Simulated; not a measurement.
# K3TlCl6: the cost of one run

Method: DFT PBE, scalar-relativistic, plane waves, PAW.

### 1 The starting structure

The structure is cubic, space group Fm-3m (No. 225). Conventional cell: a = 11.148 Å, b = 11.148 Å, c = 11.148 Å, α = 90.00°, β = 90.00°, γ = 90.00°. K (site symmetry -43m) has 12 Cl at 3.95 Å as nearest neighbours. Around K (site symmetry m-3m) lie 6 Cl at 2.96 Å. Tl (site symmetry m-3m) is surrounded by 6 Cl at 2.61 Å. Cl (site symmetry 4mm) is surrounded by 1 Tl at 2.61 Å and 1 K at 2.96 Å.

As a file:

```cif
data_structure
_symmetry_space_group_name_H-M 'P 1'
_symmetry_Int_Tables_number 1
_cell_length_a 7.8827
_cell_length_b 7.8827
_cell_length_c 7.8827
_cell_angle_alpha 60.000
_cell_angle_beta 60.000
_cell_angle_gamma 60.000
_cell_volume 346.35
loop_
_atom_site_label
_atom_site_type_symbol
_atom_site_fract_x
_atom_site_fract_y
_atom_site_fract_z
_atom_site_occupancy
K1 K 0.75000 0.75000 0.75000 1
K2 K 0.25000 0.25000 0.25000 1
K3 K 0.50000 0.50000 0.50000 1
Tl1 Tl 0.00000 0.00000 0.00000 1
Cl1 Cl 0.76592 0.23408 0.23408 1
Cl2 Cl 0.23408 0.23408 0.76592 1
Cl3 Cl 0.23408 0.76592 0.76592 1
Cl4 Cl 0.23408 0.76592 0.23408 1
Cl5 Cl 0.76592 0.23408 0.76592 1
Cl6 Cl 0.76592 0.76592 0.23408 1
```

The structure comes from the Materials Project (structure only).

### 2 The base run

Contents of input.yaml:

```yaml
crystal:
  lattice:
    - [0.0, 5.573931, 5.573931]
    - [5.573931, 0.0, 5.573931]
    - [5.573931, 5.573931, 0.0]
  atoms:
    - { symbol: K, position: [0.75, 0.75, 0.75] }
    - { symbol: K, position: [0.25, 0.25, 0.25] }
    - { symbol: K, position: [0.5, 0.5, 0.5] }
    - { symbol: Tl, position: [0.0, 0.0, 0.0] }
    - { symbol: Cl, position: [0.765916, 0.234084, 0.234084] }
    - { symbol: Cl, position: [0.234084, 0.234084, 0.765916] }
    - { symbol: Cl, position: [0.234084, 0.765916, 0.765916] }
    - { symbol: Cl, position: [0.234084, 0.765916, 0.234084] }
    - { symbol: Cl, position: [0.765916, 0.234084, 0.765916] }
    - { symbol: Cl, position: [0.765916, 0.765916, 0.234084] }
basis:
  ecutwfc: 420
  fft_grid_basis: typed
kpoints:
  mp_grid: { grid: [4, 4, 4] }
hamiltonian:
  xc: pbe
scf:
  occupations: { method: gaussian, width: 0.05 }
output:
  forces: true
  stress: true
  eigenvalues: true
  bader: true
  write_density: true
  volumetric_format: npy
  elf: true
```

Command:

```sh
> dft run input.yaml --threads 2 --pin off --max-ram 4096MiB --backend cpu --events-out ev --progress --plain --runs-dir out
```

Q: Estimate wall time and peak memory on 2 threads of AMD EPYC 7R43 (Zen 3), shared host.

About 27 s, with a peak of 0.69 GiB.
